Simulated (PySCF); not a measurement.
# C5H12Se: a tour of settings, part 3 of 3

PySCF 2.14.0. Atoms count from 0. The steps go on from the part before.

## 5. TDDFT and polarisability: wB97X-D/def2-SVP

What the job is given:

```
{"job": {"kind": "uv", "xc": "wB97X-D", "basis": "def2-SVP", "nstates": 25, "ntriplets": 5, "tda": true, "scf": {"aux": "def2-qzvpp-jkfit"}}, "charge": 0, "multiplicity": 1}
C      1.973991     0.285562     0.609573
C      0.955728    -0.395562    -0.294851
C     -0.487262     0.083407    -0.128769
C     -1.407042    -0.705799    -1.051399
C     -0.976093     0.005380     1.309343
Se    -0.616182     2.040300    -0.658391
H      2.979387    -0.020353     0.329879
H      1.907124     1.367653     0.510096
H      1.814662     0.021084     1.651465
H      1.249728    -0.247002    -1.338544
H      0.969148    -1.472926    -0.104257
H     -1.421115    -1.752835    -0.750774
H     -1.063860    -0.650527    -2.083746
H     -2.424234    -0.322126    -1.004304
H     -2.025530     0.292985     1.365947
H     -0.405438     0.669696     1.956055
H     -0.877609    -1.013116     1.682083
H     -0.154160     1.820497    -2.011063
```

Method: TDA wB97X-D/def2-SVP, vertical, gas phase, core orbitals frozen in the response.

Standard output:

```text
final grid: 133584 points
cycle   1  E = -2598.8433038494  dE = -3.382e-01  |g| = 3.131e-01  |ddm| = 4.027e+00
cycle   2  E = -2598.8639611394  dE = -2.066e-02  |g| = 2.107e-01  |ddm| = 6.107e-01
cycle   3  E = -2598.8746830353  dE = -1.072e-02  |g| = 4.250e-02  |ddm| = 2.382e-01
cycle   4  E = -2598.8750831613  dE = -4.001e-04  |g| = 1.821e-02  |ddm| = 6.410e-02
cycle   5  E = -2598.8751667086  dE = -8.355e-05  |g| = 4.079e-03  |ddm| = 2.537e-02
cycle   6  E = -2598.8751727100  dE = -6.001e-06  |g| = 1.079e-03  |ddm| = 7.904e-03
cycle   7  E = -2598.8751732790  dE = -5.690e-07  |g| = 2.994e-04  |ddm| = 3.575e-03
cycle   8  E = -2598.8751733198  dE = -4.082e-08  |g| = 8.315e-05  |ddm| = 8.396e-04
cycle   9  E = -2598.8751733232  dE = -3.341e-09  |g| = 2.808e-05  |ddm| = 2.634e-04
cycle  10  E = -2598.8751733235  dE = -2.970e-10  |g| = 5.624e-06  |ddm| = 7.029e-05
converged SCF energy = -2598.8751733235

Static polarisability (au): isotropic 76.634, principal 70.864 74.032 85.006

Singlet excitations
state   eV       nm        f      main configurations
  1   4.9496    250.5   0.00079   H->L 0.98
  2   6.5235    190.1   0.00054   H->L+1 0.87, H->L+2 0.10
  3   7.7324    160.3   0.11598   H-1->L 0.85, H-1->L+1 0.08
  4   8.2049    151.1   0.05300   H->L+2 0.83, H->L+1 0.09
  5   8.7063    142.4   0.08570   H-2->L 0.58, H-1->L+1 0.24
  6   8.7715    141.3   0.14516   H-1->L+1 0.33, H-2->L 0.25, H-3->L 0.17
  7   8.8464    140.2   0.05042   H-3->L 0.71
  8   9.0661    136.8   0.01698   H->L+4 0.64, H->L+3 0.24
  9   9.1636    135.3   0.03246   H->L+3 0.31, H->L+4 0.21, H-4->L 0.16
 10   9.4597    131.1   0.01960   H->L+5 0.84
 11   9.5447    129.9   0.10019   H->L+6 0.34, H-5->L 0.16, H-1->L+2 0.14
 12   9.6385    128.6   0.08867   H->L+6 0.54, H->L+3 0.09
 13   9.6988    127.8   0.21763   H-1->L+2 0.60, H-1->L+1 0.15, H-4->L 0.11
 14   9.8103    126.4   0.00944   H-5->L 0.39, H-4->L 0.38
 15   9.9377    124.8   0.06478   H->L+7 0.32, H-6->L 0.29, H-2->L+1 0.18
 16   9.9437    124.7   0.02563   H-2->L+1 0.59, H->L+7 0.30
 17   9.9798    124.2   0.07411   H-6->L 0.52, H->L+7 0.14, H-2->L+1 0.11
 18  10.0660    123.2   0.04479   H-3->L+1 0.85
 19  10.4798    118.3   0.04247   H->L+9 0.48, H-4->L+1 0.22
 20  10.5259    117.8   0.16030   H-4->L+1 0.28, H-1->L+4 0.24, H->L+9 0.19
 21  10.6178    116.8   0.00663   H->L+8 0.62, H-1->L+4 0.17
 22  10.6294    116.6   0.03117   H-1->L+3 0.63
 23  10.7201    115.7   0.11735   H-1->L+4 0.25, H->L+8 0.15, H-2->L+2 0.13
 24  10.7390    115.5   0.04703   H-2->L+2 0.33, H-5->L+1 0.22, H-7->L 0.17
 25  10.7622    115.2   0.03909   H-7->L 0.55, H-2->L+2 0.23

Triplet excitations (Tamm-Dancoff, eV): 4.4166 5.6876 6.1068 7.6704 8.0391
```

It took 40 s on 1 thread of Arm Neoverse V1, shared host; peak memory 0.85 GiB.

The orbitals next to the gap, with their largest atomic shares:

```csv
orbital,eV,atoms
HOMO−3,-11.29,"C2 16 %, C0 16 %, C3 15 %"
HOMO−2,-11.18,"C2 21 %, C1 21 %, C0 11 %"
HOMO−1,-9.92,"Se5 52 %, C2 20 %, C1 6 %"
HOMO,-8.10,Se5 92 %
LUMO,2.12,"Se5 50 %, C2 20 %, H17 11 %"
LUMO+1,3.15,"Se5 30 %, H17 22 %, C2 12 %"
LUMO+2,3.93,"Se5 14 %, H17 13 %, H10 11 %"
```

With each of the 25 states as a Gaussian band of 0.4 eV half-width at 1/e, the curve within the window shown has maxima at 159 nm (ε 5,400), 141 nm (ε 13,000), 127 nm (ε 22,000), 117 nm (ε 18,000) L/(mol cm). Beyond the last state computed it falls off for lack of states. The curve at chosen wavelengths:

nm, ε (L/mol/cm) and a bar:
```
      112       5938 ########
      119      16367 #######################
      126      21788 ##############################
      133      13068 ##################
      140      12580 #################
      146       8639 ############
      153       4787 #######
      160       5284 #######
      167       2605 ####
      174        462 #
      181         46 
      188         23 
      195         18 
      201         10 
      208          3 
      215          1 
      222          3 
      229          8 
      236         18 
      243         28 
      250         32 
      256         30 
      263         23 
      270         14 
      277          8 
      284          4
```

Ground-state properties from the same run:

```csv
property,computed
dipole moment (D),1.63
polarisability (Å³),11.36
HOMO–LUMO gap (eV),10.22
−ε(HOMO) (eV),8.10
```

## 6. NMR shieldings: KT2/pcSseg-1

The job, as its differences from that of step 5:

```diff
@@ -1,2 +1,2 @@
-{"job": {"kind": "uv", "xc": "wB97X-D", "basis": "def2-SVP", "nstates": 25, "ntriplets": 5, "tda": true, "scf": {"aux": "def2-qzvpp-jkfit"}}, "charge": 0, "multiplicity": 1}
+{"job": {"kind": "nmr", "xc": "KT2", "basis": "pcSseg-1", "pop": true, "scf": {"conv": 1e-06, "guess": "sap"}}, "charge": 0, "multiplicity": 1}
 C      1.973991     0.285562     0.609573
```

Method: GIAO KT2/pcSseg-1 NMR shielding, non-relativistic, gas phase.

Standard output:

```text
final grid: 133584 points
cycle   1  E = -2526.3291195932  dE =  7.311e+01  |g| = 1.132e+01  |ddm| = 4.049e+01
cycle   2  E = -2169.5394510157  dE =  3.568e+02  |g| = 2.111e+01  |ddm| = 5.504e+01
cycle   3  E = -2588.2268698062  dE = -4.187e+02  |g| = 9.031e+00  |ddm| = 3.742e+01
cycle   4  E = -2600.1477877615  dE = -1.192e+01  |g| = 4.860e+00  |ddm| = 2.437e+01
cycle   5  E = -2571.6384085901  dE =  2.851e+01  |g| = 8.176e+00  |ddm| = 2.619e+01
cycle   6  E = -2606.6919149145  dE = -3.505e+01  |g| = 3.342e+00  |ddm| = 1.052e+01
cycle   7  E = -2611.6252171963  dE = -4.933e+00  |g| = 8.507e-01  |ddm| = 5.924e+00
cycle   8  E = -2611.6244531979  dE =  7.640e-04  |g| = 9.381e-01  |ddm| = 2.269e+00
cycle   9  E = -2611.8409786856  dE = -2.165e-01  |g| = 1.921e-01  |ddm| = 1.116e+00
cycle  10  E = -2611.8467146274  dE = -5.736e-03  |g| = 9.214e-02  |ddm| = 2.540e-01
cycle  11  E = -2611.8490330835  dE = -2.318e-03  |g| = 4.715e-02  |ddm| = 1.357e-01
cycle  12  E = -2611.8494410981  dE = -4.080e-04  |g| = 2.284e-02  |ddm| = 6.224e-02
cycle  13  E = -2611.8495677136  dE = -1.266e-04  |g| = 1.154e-02  |ddm| = 4.201e-02
cycle  14  E = -2611.8496009018  dE = -3.319e-05  |g| = 1.791e-03  |ddm| = 1.097e-02
cycle  15  E = -2611.8496017157  dE = -8.138e-07  |g| = 6.642e-04  |ddm| = 3.224e-03
converged SCF energy = -2611.8496017157

GIAO shielding tensors (ppm)
atom      isotropic    diamagn.    paramagn.     s11        s22        s33       span
  0 C      171.325     247.446     -76.121    159.341    168.794    185.841     26.500
  1 C      139.047     248.766    -109.719    121.900    130.270    164.970     43.070
  2 C      120.655     246.554    -125.899     96.708    111.182    154.077     57.369
  3 C      143.515     247.447    -103.932    120.053    128.869    181.623     61.570
  4 C      158.886     248.381     -89.495    140.414    150.462    185.782     45.368
  5 Se    1593.667    3003.950   -1410.283   1128.993   1339.636   2312.374   1183.381
  6 H       30.469      28.424       2.046     25.877     27.387     38.144     12.268
  7 H       29.388      30.419      -1.031     23.863     31.273     33.028      9.165
  8 H       30.546      30.592      -0.047     25.831     29.314     36.492     10.660
  9 H       30.012      33.039      -3.027     26.129     29.233     34.674      8.545
 10 H       29.869      32.516      -2.647     25.313     29.145     35.149      9.835
 11 H       30.098      30.892      -0.794     26.091     27.020     37.183     11.092
 12 H       29.921      31.319      -1.398     26.215     28.110     35.439      9.224
 13 H       29.311      30.690      -1.379     25.285     27.815     34.834      9.550
 14 H       30.104      30.812      -0.708     25.916     28.518     35.878      9.962
 15 H       29.876      31.397      -1.521     25.862     28.599     35.168      9.306
 16 H       30.876      31.222      -0.345     26.871     27.722     38.036     11.164
 17 H       29.965      32.139      -2.174     21.721     27.010     41.165     19.443
```

Wall time 54 s (1 thread of Arm Neoverse V1, shared host); peak memory 0.8 GiB.

The references, computed at this level on geometries of the same kind, shield at (ppm): ¹H TMS 31.62, ¹³C TMS 185.6, ⁷⁷Se Me2Se 1711. Their shielding less the atom's gives the shift. The references are single molecules in the gas phase. Atoms listed in one row are averaged.

| atoms | environment | σ (ppm) | δ (ppm) |
| --- | --- | --- | --- |
| C2 | fully substituted sp3 carbon bonded to Se | 120.7 | 64.9 |
| C1 | sp3 CH2 | 139.0 | 46.6 |
| C3, C4 | methyl carbon | 151.2 | 34.4 |
| C0 | methyl carbon | 171.3 | 14.3 |
| H9, H10 | hydrogen on an sp3 CH2 | 29.94 | 1.68 |
| H17 | hydrogen on a selenium bonded to C | 29.97 | 1.66 |
| H11, H12, H13, H14, H15, H16 | hydrogen on a methyl carbon | 30.03 | 1.59 |
| H6, H7, H8 | hydrogen on a methyl carbon | 30.13 | 1.49 |
| Se5 | selenium bonded to C, H | 1594 | 117 |

The run also stored atomic charges by several schemes (e):

```
 atoms  Mulliken    IAO  Hirshfeld  ESP fit
    C0     -0.19  -0.42      -0.11    -0.11
    C1     -0.11  -0.25      -0.06    -0.09
    C2     -0.69  -0.01       0.03     0.32
C3, C4     -0.06  -0.41      -0.11    -0.55
   Se5     -0.05  -0.06       0.00    -0.26
```

Mayer bond orders: C0–C1 1.09, C1–C2 0.97, C2–C3 1.01, C2–C4 0.99, C2–Se5 1.00.

## 7. What came out

The summary covers parts 1 to 3.

| quantity | value |
| --- | --- |
| largest coupling of the table (PBE0/pcseg-1) | ¹J(C,H) C1–H9, 137.1 Hz (mean over like pairs) |
| lowest singlet (wB97X-D/def2-SVP) | 4.95 eV (250 nm), f = 0.001 |
| brightest single state of those computed | state 13, 9.70 eV, f = 0.218 |
| lowest triplet | 4.42 eV |
| ¹³C shifts against TMS (KT2/pcSseg-1, means over atoms taken as alike) | 64.9, 46.6, 34.4, 14.3 ppm |
| ¹H shifts against TMS (KT2/pcSseg-1, means over atoms taken as alike) | 1.68, 1.66, 1.59, 1.49 ppm |
| ⁷⁷Se shifts against Me2Se (KT2/pcSseg-1) | 117 ppm |
| property runs in this session | 5, of which 0 failed and 2 gave unsound results |

What this shows: Single values in the summary come from the first sound run of each kind (PBE0/pcseg-1; KT2/pcSseg-1; wB97X-D/def2-SVP), which need not be the best level. Of the pairs tabulated at PBE0/pcseg-1, C1–H9 (mean over like pairs) couples most strongly (137.1 Hz; Fermi contact 135.4 Hz). Couplings across rotatable bonds belong to this one conformer; where others are populated, the observed values are averages. The first singlet state (HOMO→LUMO 0.98) lies at 4.95 eV and is dark; of the 25 states computed, the strongest absorption comes from state 13 at 9.70 eV. The lowest triplet lies 0.53 eV below the lowest singlet. At wB97X-D/def2-SVP, states above −ε(HOMO) (8.10 eV) lie where TDDFT describes them poorly and they hang on the basis; the brightest is among them. The basis of wB97X-D/def2-SVP has no diffuse functions, so Rydberg states are missing and the high states are unreliable. At KT2/pcSseg-1: The widest tensor belongs to Se5: span 1183 ppm, with a paramagnetic part of -1410 ppm. Spin-orbit coupling is left out, which matters for shieldings and couplings at and beside the heavy atoms. Couplings from bases without tight functions are rough.
